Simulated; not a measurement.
Working through a single point in a Gaussian basis of Br2In, SMILES [Br][In][Br]

Computed with an electronic-structure code through its Python package.

Run as a notebook:

**Cell 1**
```python
import dft as az
import numpy as np
```

**Cell 2**
```python
SETTINGS = {
    "basis": "x2c-TZVPPall",
    "functional": "pbe0",
    "dispersion": "d4",
}
```

**Cell 3**
```python
geometry = (
    az.Crystal.molecule()
    .atom("Br", (0.3989, 2.0298, 0.4302))
    .atom("In", (-0.9734, 0.0244, -0.5271))
    .atom("Br", (0.5635, -2.1191, 0.0837))
)
```

**Cell 4**
```python
base = (
    geometry.calculation()
    .basis(gaussian=SETTINGS["basis"])
    .functional(SETTINGS["functional"], dispersion=SETTINGS["dispersion"])
    .spin("collinear", total=1)
    .forces()
)
outcome = base.run(threads=1, pin="off")
report = outcome.report
```

**Cell 5**
```python
report["mean_field"]["state"]["spin_squared"]
```
Output:
```text
0.7569465120757499
```

**Cell 6**
```python
report["positions_ang"]
```
Output:
```text
[[0.3989, 2.0298, 0.4302], [-0.9734, 0.0244, -0.5271], [0.5635, -2.1191, 0.0837]]
```

**Cell 7**
```python
{key: value for key, value in report.items() if isinstance(value, (int, float)) and "ev" in key}
```
Output:
```text
{'free_energy_ev': -301849.6817059961, 'reference_energy_ev': -301849.5951251259}
```

**Cell 8**
```python
print("reference energy %16.6f eV" % report["reference_energy_ev"])
print("total energy     %16.6f eV" % report["free_energy_ev"])
print("occupied orbitals outside the frozen core (up, down):", report["n_occupied"], " frozen:", report["n_frozen"], " virtual:", report["n_virtual"])
```
Output:
```text
reference energy   -301849.595125 eV
total energy       -301849.681706 eV
occupied orbitals outside the frozen core (up, down): [60, 59]  frozen: 0  virtual: [96, 97]
```

**Cell 9**
```python
state = report["mean_field"]["state"]
print(f"mean field: {state['energy']['hartree']:.7f} Ha, <S^2> = {abs(state['spin_squared']):.4f}, stability: {state.get('stability', {}).get('kind')}")
```
Output:
```text
mean field: -11092.7680198 Ha, <S^2> = 0.7569, stability: minimum
```

**Cell 10**
```python
symbols = [site.symbol for site in geometry.cartesian_sites]
print("forces (eV/A)")
for symbol, f in zip(symbols, report["forces_ev_ang"]):
    print(f"  {symbol:2s} {f[0]:9.4f} {f[1]:9.4f} {f[2]:9.4f}")
```
Output:
```text
forces (eV/A)
  Br   -0.5665   -0.4911   -0.3598
  In    1.3859   -0.3510    0.7170
  Br   -0.8194    0.8421   -0.3572
```

**Cell 11**
```python
charges = report["charge_distribution"]
print("dipole moment", round(4.803205 * float(np.linalg.norm(charges["dipole_moment_e_ang"])), 3), "D")
print("Mulliken:", [(s, round(q, 3)) for s, q in zip(symbols, charges["mulliken_charges_e"])])
```
Output:
```text
dipole moment 3.682 D
Mulliken: [('Br', -0.313), ('In', 0.644), ('Br', -0.331)]
```

What to keep in mind:
- Total energies depend on the basis set; only differences at equal settings carry meaning.
- The geometry is a force-field or estimated start, not a minimum of this method, and the basis set is short of its limit.
- The species is open-shell (spin multiplicity 2).
- Total less reference energy is the dispersion correction.
- Run time: 28 s on 1 thread of Arm Neoverse V1, on a shared host, peak memory 0.72 GiB.

(Lines on the test bed's own set-up are left out of the output.)
